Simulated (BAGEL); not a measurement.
# CH5AlNO− (SMILES O=C[NH][AlH3-]) at HF/3-21G (density fitting with qzvpp-jkfit)

What is the vertical singlet–triplet gap of CH5AlNO− at HF/3-21G (density fitting with qzvpp-jkfit)? 

The calculation is run with BAGEL 1.2.2.

1 further run of the same task is left out (set aside as unsound or not needed). Runs told in other sessions of the task aren't counted.

### 1 The system as given

CH5AlNO−: 9 atoms, total charge -1, spin state singlet. As SMILES, `O=C[NH][AlH3-]`. The shape comes from GFN2-xTB, which is rough for such elements, and wasn't checked as a minimum. This is one conformer, not always the lowest.

Bond lengths: O1–C2 1.216 Å, C2–N3 1.326 Å, N3–Al4 1.901 Å, C2–H5 1.133 Å, N3–H6 1.018 Å, Al4–H7 1.609 Å, Al4–H8 1.586 Å, Al4–H9 1.618 Å. Some angles: O1–C2–N3 127.9°, C2–N3–Al4 146.7°, O1–C2–H5 118.3°, N3–C2–H5 113.8°, C2–N3–H6 112.4°, Al4–N3–H6 100.8°, N3–Al4–H7 103.6°, N3–Al4–H8 115.6°, N3–Al4–H9 99.3°, H7–Al4–H8 113.2°.

### 2 A single-point energy at HF/3-21G (density fitting with qzvpp-jkfit)

Input file job.json:

```json
{ "bagel" : [

{
  "title" : "molecule",
  "basis" : "3-21g",
  "df_basis" : "qzvpp-jkfit",
  "angstrom" : true,
  "geometry" : [
    { "atom" : "O", "xyz" : [    0.917980,    1.268080,   -1.884900 ] },
    { "atom" : "C", "xyz" : [    1.221340,    0.871040,   -0.776610 ] },
    { "atom" : "N", "xyz" : [    0.475870,    0.176220,    0.072130 ] },
    { "atom" : "Al", "xyz" : [   -1.191590,   -0.679910,    0.390200 ] },
    { "atom" : "H", "xyz" : [    2.258990,    1.106460,   -0.387080 ] },
    { "atom" : "H", "xyz" : [    0.964630,   -0.027740,    0.941430 ] },
    { "atom" : "H", "xyz" : [   -0.834970,   -2.245980,    0.298850 ] },
    { "atom" : "H", "xyz" : [   -2.375620,   -0.252210,   -0.574960 ] },
    { "atom" : "H", "xyz" : [   -1.436640,   -0.215970,    1.920940 ] }
  ]
},
{ "title" : "hf", "charge" : -1 },
{ "title" : "print", "file" : "orbitals.molden", "orbitals" : true }

]}
```

Launch:

```
$ BAGEL_NUM_THREADS=1 BAGEL job.json > job.out
```

Log:

```text
* using 1 threads per process

  ===============================================================
  ===============================================================

  *** Geometry ***

  { "atom" : "O", "xyz" : [      1.734731,      2.396324,     -3.561945 ] },
  { "atom" : "C", "xyz" : [      2.307998,      1.646027,     -1.467580 ] },
  { "atom" : "N", "xyz" : [      0.899264,      0.333008,      0.136306 ] },
  { "atom" : "Al", "xyz" : [     -2.251779,     -1.284844,      0.737371 ] },
  { "atom" : "H", "xyz" : [      4.268872,      2.090906,     -0.731475 ] },
  { "atom" : "H", "xyz" : [      1.822887,     -0.052421,      1.779045 ] },
  { "atom" : "H", "xyz" : [     -1.577865,     -4.244287,      0.564745 ] },
  { "atom" : "H", "xyz" : [     -4.489271,     -0.476608,     -1.086517 ] },
  { "atom" : "H", "xyz" : [     -2.714856,     -0.408124,      3.630051 ] },

  Number of auxiliary basis functions:      447

  Since a DF basis is specified, we compute 2- and 3-index integrals:
    o Being stored without compression. Storage requirement is 0.009 GB

  Number of basis functions:       50
  Number of electrons      :       39

    * METHOD: MOLECULE                             0.15

  *** RHF ***

  === Nuclear Repulsion ===
   146.2737209290

      * DIIS with orbital gradients will be used.

  === RHF iteration (3-21g) ===
      0       -409.58938974          0.02959989           0.03
      1       -409.71022470          0.01820648           0.03
      2       -409.76484812          0.00208508           0.03
      3       -409.76601092          0.00123222           0.03
      4       -409.76633102          0.00021296           0.03
      5       -409.76637013          0.00010090           0.03
      6       -409.76637800          0.00003860           0.03
      7       -409.76637926          0.00000700           0.03
      8       -409.76637927          0.00000160           0.03
      9       -409.76637928          0.00000068           0.03
     10       -409.76637928          0.00000022           0.03
     11       -409.76637928          0.00000007           0.03
     12       -409.76637928          0.00000002           0.03
     13       -409.76637928          0.00000001           0.03
    * SCF iteration converged.

    * Permanent dipole moment:
           (   -1.745511,    -0.550138,    -0.390700) a.u.

    * METHOD: HF                                   0.48

    * METHOD: PRINT                                0.01

  ===============================================================
```

It took 0.76 s on 1 thread of Arm Neoverse V1, shared host.

### 3 The triplet, same level

Input file calc.json:

```json
{ "bagel": [

{
  "title": "molecule",
  "basis": "3-21g",
  "df_basis": "qzvpp-jkfit",
  "angstrom": true,
  "geometry": [
    { "atom": "O", "xyz": [    0.917980,    1.268080,   -1.884900 ] },
    { "atom": "C", "xyz": [    1.221340,    0.871040,   -0.776610 ] },
    { "atom": "N", "xyz": [    0.475870,    0.176220,    0.072130 ] },
    { "atom": "Al", "xyz": [   -1.191590,   -0.679910,    0.390200 ] },
    { "atom": "H", "xyz": [    2.258990,    1.106460,   -0.387080 ] },
    { "atom": "H", "xyz": [    0.964630,   -0.027740,    0.941430 ] },
    { "atom": "H", "xyz": [   -0.834970,   -2.245980,    0.298850 ] },
    { "atom": "H", "xyz": [   -2.375620,   -0.252210,   -0.574960 ] },
    { "atom": "H", "xyz": [   -1.436640,   -0.215970,    1.920940 ] }
  ]
},
{
  "title": "uhf",
  "charge": -1,
  "nopen": 2
},
{
  "title": "print",
  "file": "orbitals.molden",
  "orbitals": true
}

]}
```

Launch:

```
$ BAGEL_NUM_THREADS=1 BAGEL calc.json > calc.out
```

Log:

```text
* using 1 threads per process

  ===============================================================
  ===============================================================

  *** Geometry ***

  { "atom" : "O", "xyz" : [      1.734731,      2.396324,     -3.561945 ] },
  { "atom" : "C", "xyz" : [      2.307998,      1.646027,     -1.467580 ] },
  { "atom" : "N", "xyz" : [      0.899264,      0.333008,      0.136306 ] },
  { "atom" : "Al", "xyz" : [     -2.251779,     -1.284844,      0.737371 ] },
  { "atom" : "H", "xyz" : [      4.268872,      2.090906,     -0.731475 ] },
  { "atom" : "H", "xyz" : [      1.822887,     -0.052421,      1.779045 ] },
  { "atom" : "H", "xyz" : [     -1.577865,     -4.244287,      0.564745 ] },
  { "atom" : "H", "xyz" : [     -4.489271,     -0.476608,     -1.086517 ] },
  { "atom" : "H", "xyz" : [     -2.714856,     -0.408124,      3.630051 ] },

  Number of auxiliary basis functions:      447

  Since a DF basis is specified, we compute 2- and 3-index integrals:
    o Being stored without compression. Storage requirement is 0.009 GB

  Number of basis functions:       50
  Number of electrons      :       39

    * METHOD: MOLECULE                             0.15

  *** Open-shell HF ***

  === Nuclear Repulsion ===
   146.2737209290

      * DIIS with orbital gradients will be used.

  === UHF iteration (3-21g) ===
      0       -409.18425703          0.06385928           0.05
      1       -408.96445030          0.07824392           0.05
      2       -408.94061404          0.08555196           0.05
      3       -409.50559527          0.01695249           0.05
      4       -409.56423312          0.00831288           0.06
      5       -409.59371239          0.00407496           0.06
      6       -409.59831045          0.00177832           0.06
      7       -409.60006114          0.00077805           0.06
      8       -409.60039036          0.00049166           0.06
      9       -409.60050836          0.00032706           0.06
[... 21 lines of this table left out ...]
     31       -409.60076075          0.00000003           0.05
     32       -409.60076075          0.00000002           0.05
     33       -409.60076075          0.00000001           0.06
     34       -409.60076075          0.00000001           0.06
    * SCF iteration converged.

    * S^2 (UHF) is 2.0199

    * Permanent dipole moment:
           (   -1.028976,    -0.252631,    -0.383116) a.u.

    * METHOD: UHF                                  2.02

    * METHOD: PRINT                                0.01

  ===============================================================
```

Wall time 2.3 s (1 thread of Arm Neoverse V1, shared host).

### 4 Results

Level: HF/3-21G (density fitting with qzvpp-jkfit).

```
                                                      quantity          value
                                         singlet: total energy  -409.76638 Eh
                                          singlet: HOMO energy       -4.90 eV
                                          singlet: LUMO energy        8.64 eV
singlet: HOMO–LUMO gap (to an unbound level, set by the basis)       13.53 eV
                                         triplet: total energy  -409.60076 Eh
                                                 triplet: ⟨S²⟩          2.020
              vertical energy of the triplet above the singlet       4.507 eV
```

**Reading.** At this shape the triplet lies 4.51 eV (104 kcal/mol) above the singlet. 
